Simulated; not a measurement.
# BaTiO3: a point defect seen from the nuclei (Cl on an O site), part 2 of 3

Aim: the field gradients at and around a point defect: Cl on an O site in BaTiO3, cell charge +1. The cell is a supercell built from a refined structure from the COD. Planned: a single point, then a relaxation, then a check of ecutwfc with hubbard.

DFT, PBE, plane-wave PAW, default files, scalar-relativistic, as far as a step names no other.

## (3) Ions relaxed

input.yaml

```yaml
crystal:
  lattice:
    - [-4.006, 4.006, 4.006]
    - [4.006, -4.006, 4.006]
    - [4.006, 4.006, -4.006]
  atoms:
    - { symbol: Ba, position: [0.5, 0.5, 0.5] }
    - { symbol: Ba, position: [0.0, 0.0, 0.5] }
    - { symbol: Ba, position: [0.0, 0.5, 0.0] }
    - { symbol: Ba, position: [0.5, 0.0, 0.0] }
    - { symbol: Ti, position: [0.0, 0.0, 0.0] }
    - { symbol: Ti, position: [0.5, 0.5, 0.0] }
    - { symbol: Ti, position: [0.5, 0.0, 0.5] }
    - { symbol: Ti, position: [0.0, 0.5, 0.5] }
    - { symbol: Cl, position: [0.0, 0.25, 0.25] }
    - { symbol: O, position: [0.5, 0.75, 0.25] }
    - { symbol: O, position: [0.5, 0.25, 0.75] }
    - { symbol: O, position: [0.0, 0.75, 0.75] }
    - { symbol: O, position: [0.25, 0.0, 0.25] }
    - { symbol: O, position: [0.75, 0.5, 0.25] }
    - { symbol: O, position: [0.75, 0.0, 0.75] }
    - { symbol: O, position: [0.25, 0.5, 0.75] }
    - { symbol: O, position: [0.25, 0.25, 0.0] }
    - { symbol: O, position: [0.75, 0.75, 0.0] }
    - { symbol: O, position: [0.75, 0.25, 0.5] }
    - { symbol: O, position: [0.25, 0.75, 0.5] }
total_charge: 1
kpoints:
  mp_grid: { grid: [3, 3, 3] }
scf:
  occupations: { method: fermi_dirac, width: 0.01 }
hamiltonian:
  xc: pbe
  pseudopotentials: { kind: paw }
output:
  forces: true
  stress: true
  populations: true
  efg:
    quadrupole_moments_barn: { Ba: 0.236, Ti: 0.247, Cl: -0.08112, O: -0.02558 }
    contact_densities: true
relax:
  f_tol: 0.03
  max_steps: 40
```

Run with:

```sh
> dft run input.yaml --threads 1 --pin off --max-ram 3072MiB --backend cpu --events-out ev --progress --plain --runs-dir out
```

The log of the run:

```text
Warning: output.stress: scf.convergence.dr2_threshold = 1e-7 eV (the SCF's general default) is looser than the 2e-9 eV advised for a printed stress (1e-10 eV for each atom of the cell: 20). What an SCF threshold leaves in a stress goes as its square root, and in the free energy as the threshold itself, and one threshold admits the most on a small cell: of the crystals measured, under no hybrid functional and no lock of the moments, on runs that ended without the residual-converged pass, on stresses that held no estimate of that error, the worst erred by over 100 MPa in a component at 1e-7 eV an atom and by under 5 at 1e-10. Every solve of this run answers to scf.convergence.dr2_threshold, and the tensor of one is reported: a single SCF on the reported geometry and on this run's grids (its basis.xc_grid and basis.ecutrho_ratio typed), with scf.convergence.dr2_threshold at 2e-9 eV or tighter, prints it and tightens no other solve. Else set scf.convergence.dr2_threshold to 2e-9 eV or tighter. The threshold is an SCF's pass mark: one that does not reach it within its budget of iterations ends unconverged, or closes short of it on a stop that the run arms, and scf.convergence.dr2_threshold's page says what that costs each kind of run
Warning: RAYON_NUM_THREADS=1 ignored (pool sized by the plan → 1); use --threads N
Ba: output.efg is read without spin–orbit coupling, which moves field gradients at and beside such atoms by some per cent and up to a factor of two; PAW files take it under magnetization.noncollinear and magnetization.spin_orbit
Engine: dft, aarch64-unknown-linux-gnu
Pseudopotentials: kind: paw
Pseudopotential: Ba, paw, valence charge 10, recommended cutoff 420 eV (normal), Ba.paw
Pseudopotential: Ti, paw, valence charge 12, recommended cutoff 420 eV (normal), Ti.paw
Pseudopotential: Cl, paw, valence charge 7, recommended cutoff 420 eV (normal), Cl.paw
Pseudopotential: O, paw, valence charge 6, recommended cutoff 420 eV (normal), O.paw
Functional definition: PBE
  parameter kappa = 0.804
  parameter beta = 0.06672455060314922
  exchange = pbe_x(kappa = kappa, mu = beta*pi^2/3)
  correlation = pbe_c(beta = beta)
Crystal: 20 atoms, lattice volume = 257.154 Å³
Basis set: ecut = 420 eV, 5017 PW (Γ), exchange–correlation on 96×96×96 points (8 copies of the dense FFT grid, shifted against one another)
Bands: 100, of which v1, the nominal top of the filled ones, is band 80 counted from 1 (79 counted from 0)
Symmetry: 16 space group operations
Space group: I4/mmm (ITA 139), of the structure as read, at distance tolerance 6.4e-5 Å
k-points: 6 of 27
Non-local potential: Ba, projectors of the file, l = 0: 3, l = 1: 2, l = 2: 2, l = 3: 2
Non-local potential: Ti, projectors of the file, l = 0: 3, l = 1: 2, l = 2: 3, l = 3: 1
Non-local potential: Cl, projectors of the file, l = 0: 2, l = 1: 2, l = 2: 2
Non-local potential: O, projectors of the file, l = 0: 2, l = 1: 2, l = 2: 1
PAW form: soft (Blöchl's): semilocal exchange-correlation on the pseudo side does not see the compensation charge
PAW one-centre angular grid: Ba, 194 points (default); XC on 64 Gauss nodes
PAW one-centre angular grid: Ti, 590 points (default); XC on 64 Gauss nodes
PAW one-centre angular grid: Cl, 110 points (default); XC on 64 Gauss nodes
PAW one-centre angular grid: O, 110 points (default); XC on 64 Gauss nodes
Initial density: superposition of atomic densities (neutral atoms scaled as one to the charged cell's electrons: chi_scale 0, normalization atom), corrected by the library's trained network
Initial wavefunctions: pseudopotential atomic-orbital guess
Functional: x = pbe(κ = 0.804, μ = 0.2195149727645171), c = pbe(β = 0.06672455060314922)
SCF iter   1: F=—  HF=-41159.008417 eV  |F-HF|=—  |Δ(HF+E_count)|=         —  Δρ=1.04e-2  dr2=2.21e-1  ethr=1.77e-3  ⟨swp⟩=5.8  Hψ=2463  notcnv=0  defer=7
preconditioner: auto → Resta (q_TF=auto, 2.521 Å⁻¹)  ε∞=6.1  [insulator: Δε(μ)=1.309 eV  Ē_g=11.656 eV  σ=0.010 eV  W_gap=1.00  n_scr=78 (ndim 8)  ℏωp=26.2 eV  f_vac=0.000  D(μ)=0.00/eV (n_scr^D=0)  ε∞_Penn≈6.1]
SCF iter   2: F=—  HF=-41158.950927 eV  |F-HF|=—  |Δ(HF+E_count)|=   5.75e-2  Δρ=3.80e-3  dr2=3.65e-2  ethr=1.38e-4  ⟨swp⟩=2.3  Hψ=915  notcnv=0  defer=83
SCF iter   3: F=—  HF=-41158.947540 eV  |F-HF|=—  |Δ(HF+E_count)|=   3.39e-3  Δρ=1.09e-3  dr2=3.37e-3  ethr=2.28e-5  ⟨swp⟩=2.8  Hψ=1052  notcnv=0  defer=83
SCF iter   4: F=—  HF=-41158.947178 eV  |F-HF|=—  |Δ(HF+E_count)|=   3.62e-4  Δρ=1.71e-4  dr2=8.24e-5  ethr=2.10e-6  ⟨swp⟩=2.0  Hψ=891  notcnv=0  defer=83
iter 5 did not close the SCF: its close was put off for the readings that it lacked (scf_convergence_deferred on its scf_iter line)
SCF iter   5: F=-41158.947216 eV  HF=-41158.947215 eV  |F-HF|=1.21e-6  |Δ(HF+E_count)|=   3.66e-5  Δρ=4.56e-5  dr2=4.77e-6  ethr=5.15e-8  ⟨swp⟩=2.0  Hψ=988  notcnv=0  defer=83
SCF iter   6: F=-41158.947218 eV  HF=-41158.947218 eV  |F-HF|=1.65e-7  |Δ(HF+E_count)|=   2.83e-6  Δρ=1.06e-5  dr2=3.65e-7  ethr=2.98e-9  ⟨swp⟩=3.0  Hψ=1879  notcnv=0
SCF 1 converged in 6 iterations: F = -41158.947218 eV  dr2 = 3.65e-7
relax step   1: F+E_penalty+E_count = -41158.94721773 eV  Δ(F+E_penalty+E_count) = +0.000e0 eV  max|allowed force component| = 9.954e0 eV/Å  Δτ_max = 0.0000 Å  (6 SCF iters, dr2 threshold 2.25e-5 eV, accepted)
[... 11 lines left out ...]
relax step   2: F+E_penalty+E_count = -41160.44295659 eV  Δ(F+E_penalty+E_count) = -1.496e0 eV  max|allowed force component| = 1.494e0 eV/Å  Δτ_max = 0.1954 Å  (6 SCF iters, dr2 threshold 1.00e-4 eV, accepted)
[... 9 lines left out ...]
relax step   3: F+E_penalty+E_count = -41161.08230186 eV  Δ(F+E_penalty+E_count) = -6.393e-1 eV  max|allowed force component| = 7.908e-1 eV/Å  Δτ_max = 0.1175 Å  (6 SCF iters, dr2 threshold 1.00e-4 eV, accepted)
[... 9 lines left out ...]
relax step   4: F+E_penalty+E_count = -41161.13323160 eV  Δ(F+E_penalty+E_count) = -5.093e-2 eV  max|allowed force component| = 1.737e-1 eV/Å  Δτ_max = 0.0320 Å  (6 SCF iters, dr2 threshold 3.91e-5 eV, accepted)
[... 9 lines left out ...]
relax step   5: F+E_penalty+E_count = -41161.13865116 eV  Δ(F+E_penalty+E_count) = -5.420e-3 eV  max|allowed force component| = 7.435e-2 eV/Å  Δτ_max = 0.0073 Å  (6 SCF iters, dr2 threshold 1.89e-6 eV, accepted)
[... 10 lines left out ...]
relax step   6: F+E_penalty+E_count = -41161.13888857 eV  Δ(F+E_penalty+E_count) = -2.374e-4 eV  max|allowed force component| = 1.725e-2 eV/Å  Δτ_max = 0.0019 Å  (6 SCF iters, accepted)
NSCF: frozen V_eff on 6 k-points
the band table was solved once a step of the walk had ended and its energy, with any forces and stress, was formed, with the checks that follow a solve (2775 applications of the Hamiltonian). They found nothing against the state; the energy, forces and stress were not computed again (output.eigenvalues in the input reference)
SCF converged after 6 iterations
Free energy (F): -41161.138889 eV
Harris-Foulkes:  -41161.138889 eV  (|F-HF|=1.02e-10)
Internal energy: -41161.138889 eV  (E = F + TS)
E sigma→0 (E₀):  -41161.138889 eV
Fermi energy:    11.612991 eV
--- Per-component energies (eV) ---
  E_band       = -503.512619
  E_kinetic    = 3869.457403
  E_local      = -8221.115247  (includes V_loc(G=0)·N_el)
  E_nonlocal   = 794.146177
  E_hartree    = 3229.408933
  E_xc         = -1995.581255
  E_vxc        = -2208.120538  (∫ρ·V_xc dr)
  E_paw        = -27479.227782  (= ΣΔE_a)
  E_vpaw       = -1196.725225  (= ΣTr[D̂ρ^β])
  E_aug_tail   = 0.027220  (compensation charges beyond the density's cutoff)
  E_ewald      = -11358.254337
  E_smearing   = -0.000000  (= −TS)
  E_closure    = 0.000000  (closes the sum)
  E_deformation_potential = 22.091184  (in the stress; not in F)
  Σ components = -41161.138889   (vs F -41161.138889, Δ=0.00e0)
--- Forces (eV/Å), atoms counted from 1 ---
  atom   1  Ba     0.00000000     0.00351413     0.00351413
  atom   2  Ba     0.00000000     0.00351413    -0.00351413
  atom   3  Ba     0.00000000    -0.00351413     0.00351413
  atom   4  Ba     0.00000000    -0.00351413    -0.00351413
  atom   5  Ti    -0.01725025     0.00000000     0.00000000
  atom   6  Ti     0.00000000     0.00000000     0.00000000
  atom   7  Ti     0.00000000    -0.00000000    -0.00000000
  atom   8  Ti     0.01725025    -0.00000000     0.00000000
  atom   9  Cl     0.00000000     0.00000000     0.00000000
  atom  10  O      0.00000000    -0.00000000    -0.00000000
  atom  11  O      0.00000000     0.00000000    -0.00000000
  atom  12  O     -0.00000000     0.00000000     0.00000000
  atom  13  O     -0.00062134     0.00162751     0.00000000
  atom  14  O      0.00062134    -0.00162751    -0.00000000
  atom  15  O     -0.00062134    -0.00162751     0.00000000
  atom  16  O      0.00062134     0.00162751    -0.00000000
  atom  17  O     -0.00062134     0.00000000     0.00162751
  atom  18  O     -0.00062134     0.00000000    -0.00162751
  atom  19  O      0.00062134    -0.00000000    -0.00162751
  atom  20  O      0.00062134    -0.00000000     0.00162751
  max |Σ_I F_I| component: 1.41e-18 eV/Å
--- Stress (GPa, compression-positive) ---
       24.318489      -0.000000       0.000000
       -0.000000      10.887972      -0.000000
        0.000000      -0.000000      10.887972
  P = ⅓ Tr σ = 15.3648 GPa (153.648 kbar)
--- PAW observables at the nuclei: V_zz in 10²¹ V/m², potentials from the cell's mean, atoms counted from 1 ---
  atom   1  Ba V_zz =    +3.266885   η = 0.2928   by run symmetry: allowed   C_q = +18.6423 MHz
            electrostatic potential = -9628.580316 V   contact ρ = 2065456.888402 e/Å³
  atom   2  Ba V_zz =    +3.266885   η = 0.2928   by run symmetry: allowed   C_q = +18.6423 MHz
            electrostatic potential = -9628.580316 V   contact ρ = 2065456.888402 e/Å³
  atom   3  Ba V_zz =    +3.266885   η = 0.2928   by run symmetry: allowed   C_q = +18.6423 MHz
            electrostatic potential = -9628.580316 V   contact ρ = 2065456.888402 e/Å³
  atom   4  Ba V_zz =    +3.266885   η = 0.2928   by run symmetry: allowed   C_q = +18.6423 MHz
            electrostatic potential = -9628.580316 V   contact ρ = 2065456.888402 e/Å³
  atom   5  Ti V_zz =    -0.805805   η = 0.0000   by run symmetry: allowed   C_q = -4.8126 MHz
            electrostatic potential = -2530.843644 V   contact ρ = 56791.946877 e/Å³
  atom   6  Ti V_zz =    -0.931208   η = 0.0000   by run symmetry: allowed   C_q = -5.5616 MHz
            electrostatic potential = -2530.502788 V   contact ρ = 56790.755122 e/Å³
  atom   7  Ti V_zz =    -0.931208   η = 0.0000   by run symmetry: allowed   C_q = -5.5616 MHz
            electrostatic potential = -2530.502788 V   contact ρ = 56790.755122 e/Å³
  atom   8  Ti V_zz =    -0.805805   η = 0.0000   by run symmetry: allowed   C_q = -4.8126 MHz
            electrostatic potential = -2530.843644 V   contact ρ = 56791.946877 e/Å³
  atom   9  Cl V_zz =    +5.323664   η = 0.0000   by run symmetry: allowed   C_q = -10.4422 MHz
            electrostatic potential = -1781.966351 V   contact ρ = 24093.123602 e/Å³
  atom  10  O  V_zz =    +2.439169   η = 0.5725   by run symmetry: allowed   C_q = -1.5087 MHz
            electrostatic potential = -628.620636 V   contact ρ = 2157.585951 e/Å³
  atom  11  O  V_zz =    +2.439169   η = 0.5725   by run symmetry: allowed   C_q = -1.5087 MHz
            electrostatic potential = -628.620636 V   contact ρ = 2157.585951 e/Å³
  atom  12  O  V_zz =    +0.255881   η = 0.0000   by run symmetry: allowed   C_q = -0.1583 MHz
            electrostatic potential = -627.618637 V   contact ρ = 2157.673815 e/Å³
  atom  13  O  V_zz =    +2.772408   η = 0.3297   by run symmetry: allowed   C_q = -1.7148 MHz
            electrostatic potential = -628.568183 V   contact ρ = 2157.551830 e/Å³
  atom  14  O  V_zz =    +2.772408   η = 0.3297   by run symmetry: allowed   C_q = -1.7148 MHz
            electrostatic potential = -628.568183 V   contact ρ = 2157.551830 e/Å³
  atom  15  O  V_zz =    +2.772408   η = 0.3297   by run symmetry: allowed   C_q = -1.7148 MHz
            electrostatic potential = -628.568183 V   contact ρ = 2157.551830 e/Å³
  atom  16  O  V_zz =    +2.772408   η = 0.3297   by run symmetry: allowed   C_q = -1.7148 MHz
            electrostatic potential = -628.568183 V   contact ρ = 2157.551830 e/Å³
  atom  17  O  V_zz =    +2.772408   η = 0.3297   by run symmetry: allowed   C_q = -1.7148 MHz
            electrostatic potential = -628.568183 V   contact ρ = 2157.551830 e/Å³
  atom  18  O  V_zz =    +2.772408   η = 0.3297   by run symmetry: allowed   C_q = -1.7148 MHz
            electrostatic potential = -628.568183 V   contact ρ = 2157.551830 e/Å³
  atom  19  O  V_zz =    +2.772408   η = 0.3297   by run symmetry: allowed   C_q = -1.7148 MHz
            electrostatic potential = -628.568183 V   contact ρ = 2157.551830 e/Å³
  atom  20  O  V_zz =    +2.772408   η = 0.3297   by run symmetry: allowed   C_q = -1.7148 MHz
            electrostatic potential = -628.568183 V   contact ρ = 2157.551830 e/Å³
--- Band table (eV; the first three rows and the last of 6) ---
  k-point 0: bands = ["-45.7859", "-45.7850", "-45.7809", "-45.7784", "-22.4411", "-22.3234", "-22.0364", "-22.0256", "-22.0256", "-22.0244", "-22.0244", "-21.9880", "-21.9675", "-21.9675", "-21.9611", "-21.9611", "-13.7877", "-13.5753", "-13.5753", "-13.5684", "-6.9968", "-5.9319", "-5.6905", "-5.6383", "-5.4787", "-5.3688", "-5.2974", "-5.2974", "-5.2834", "-5.2834", "-5.1792", "-5.1471", "0.6476", "0.6476", "1.0216", "1.0256", "1.0462", "1.0462", "1.0566", "1.0566", "1.0570", "1.2098", "1.4549", "1.4645", "4.6537", "5.7026", "5.7026", "6.5911", "6.5931", "6.7306", "6.9162", "7.0207", "7.0448", "7.5717", "7.7013", "7.7013", "7.9850", "7.9850", "8.0595", "8.0595", "8.1495", "8.3307", "8.8844", "8.8844", "8.9302", "9.0759", "9.0759", "9.6821", "9.8896", "9.8896", "9.9249", "9.9570", "10.0418", "10.0418", "10.5295", "10.5295", "10.6186", "10.6768", "10.6768", "10.7993", "12.3978", "12.3978", "12.5719", "14.2075", "14.2075", "14.2866", "14.3767", "14.3797", "14.3817", "14.3817", "14.7325", "14.7333", "14.7840", "14.7840", "15.3688", "15.5024", "15.5294", "15.6387", "16.1969", "18.3779"]
[... 3 lines left out ...]
--- Relaxed structure (6 steps of the walk, 6 accepted, 0 SCFs on fresh bases) ---
  F+E_penalty+E_count = -41161.13888857 eV   max|allowed force component| = 1.725e-2 eV/Å
  atoms:
    - { symbol: Ba, position: [0.5068366222963584, 0.5034183111481791, 0.5034183111481791] }
    - { symbol: Ba, position: [0.0, -0.0034183111481791983, 0.5034183111481791] }
    - { symbol: Ba, position: [0.0, 0.5034183111481791, -0.0034183111481791983] }
    - { symbol: Ba, position: [0.4931633777036417, -0.003418311148179143, -0.003418311148179143] }
    - { symbol: Ti, position: [9.472560168994652e-20, -0.02596574347053884, -0.02596574347053884] }
    - { symbol: Ti, position: [0.5, 0.5, 2.868832508324101e-19] }
    - { symbol: Ti, position: [0.5, 1.8674475761732345e-19, 0.5] }
    - { symbol: Ti, position: [9.472560168994691e-20, 0.5259657434705388, 0.5259657434705388] }
    - { symbol: Cl, position: [9.47256016899467e-20, 0.25, 0.25] }
    - { symbol: O, position: [0.5, 0.75, 0.25] }
    - { symbol: O, position: [0.5, 0.25, 0.75] }
    - { symbol: O, position: [9.472560168994632e-20, 0.75, 0.75] }
    - { symbol: O, position: [0.24799098823658894, -0.006736935524800092, 0.24125405271178885] }
    - { symbol: O, position: [0.7520090117634111, 0.5067369355248001, 0.2587459472882111] }
    - { symbol: O, position: [0.7520090117634112, -0.0067369355248000935, 0.745272076238611] }
    - { symbol: O, position: [0.24799098823658894, 0.5067369355248001, 0.7547279237613891] }
    - { symbol: O, position: [0.24799098823658894, 0.24125405271178885, -0.006736935524800092] }
    - { symbol: O, position: [0.7520090117634112, 0.745272076238611, -0.0067369355248000935] }
    - { symbol: O, position: [0.7520090117634111, 0.2587459472882111, 0.5067369355248001] }
    - { symbol: O, position: [0.24799098823658894, 0.7547279237613891, 0.5067369355248001] }
--- Löwdin populations: 20 sites ---
  site symbol       q [e]
     0     Ba      8.2201
     1     Ba      8.2201
     2     Ba      8.2201
     3     Ba      8.2201
     4     Ti     10.8619
     5     Ti     10.7304
     6     Ti     10.7304
     7     Ti     10.8619
     8     Cl      7.2786
     9      O      6.8517
    10      O      6.8517
    11      O      6.6797
    12      O      6.8610
    13      O      6.8610
    14      O      6.8610
    15      O      6.8610
    16      O      6.8610
    17      O      6.8610
    18      O      6.8610
    19      O      6.8610
  spilling = 0.008656 (of n_electrons = 160.000000)
```

Run time: 71 s. Hardware: 1 thread of Arm Neoverse V1, shared host; peak memory 0.7 GiB.

Relaxation path:

| step | energy change (eV) | largest force component (eV/Å) |
| --- | --- | --- |
| 1 | 0.0000 | 9.954 |
| 2 | -1.4957 | 1.494 |
| 3 | -2.1351 | 0.791 |
| 4 | -2.1860 | 0.174 |
| 5 | -2.1914 | 0.074 |
| 6 | -2.1917 | 0.017 |

Largest displacement: 0.208 Å (atom 5 and its like, Ti); mean 0.051 Å.

The run ends with gap on the mesh 1.57 eV, largest force 0.017 eV/Å, pressure 15.4 GPa.

Beside the values of step 2 (V_zz in 10²¹ V/m²):

| site | atoms | V_zz, PBE | V_zz, PBE relaxed | η, PBE | η, PBE relaxed |
| --- | --- | --- | --- | --- | --- |
| Cl | 9 | 0.76 | 5.32 | 0.00 | 0.00 |
| Ti5 | 5, 8 | -0.70 | -0.81 | 0.00 | 0.00 |
| Ba | 1, 2, 3, … | 3.43 | 3.27 | 0.25 | 0.29 |
| O13 | 13, 14, 15, … | 2.67 | 2.77 | 0.47 | 0.33 |
| O10 | 10, 11 | 2.49 | 2.44 | 0.16 | 0.57 |
| O12 | 12 | 2.82 | 0.26 | 0.00 | 0.00 |
| Ti6 | 6, 7 | -0.28 | -0.93 | 0.00 | 0.00 |

Site by site (atoms counted from 1):

| site | atoms | distance from the defect (Å) | V_zz (10²¹ V/m²) | η | C_Q (MHz) |
| --- | --- | --- | --- | --- | --- |
| Cl | 9 | 0.00 | 5.32 | 0.00 | -10.4 (³⁵Cl) |
| Ti5 | 5, 8 | 2.21 | -0.81 | 0.00 | -4.81 (⁴⁹Ti) |
| O13 | 13, 14, 15, 16, … | 2.86 | 2.77 | 0.33 | -1.71 (¹⁷O) |
| Ba | 1, 2, 3, 4 | 2.87 | 3.27 | 0.29 | 18.6 (¹³⁷Ba) |
| O10 | 10, 11 | 4.01 | 2.44 | 0.57 | -1.51 (¹⁷O) |
| O12 | 12 | 4.01 | 0.26 | 0.00 | -0.158 (¹⁷O) |
| Ti6 | 6, 7 | 4.48 | -0.93 | 0.00 | -5.56 (⁴⁹Ti) |

Direction of the V_zz axis (Cartesian unit vector):

| site | atom | x | y | z |
| --- | --- | --- | --- | --- |
| Ba | 1 | 0.00 | 0.71 | 0.71 |
| Ti5 | 5 | 1.00 | 0.00 | 0.00 |
| Ti6 | 6 | 1.00 | 0.00 | 0.00 |
| Cl | 9 | 1.00 | 0.00 | 0.00 |
| O10 | 10 | 1.00 | 0.00 | 0.00 |
| O12 | 12 | 1.00 | 0.00 | 0.00 |
| O13 | 13 | -0.03 | 1.00 | 0.00 |

The sizes of the gradients above 0.15 moved by 16 % in the median, over a factor of two at the site that moves most (small gradients counted from 0.15; Cl, 0.76 to 5.32).

(Continued in part 3 of 3.)
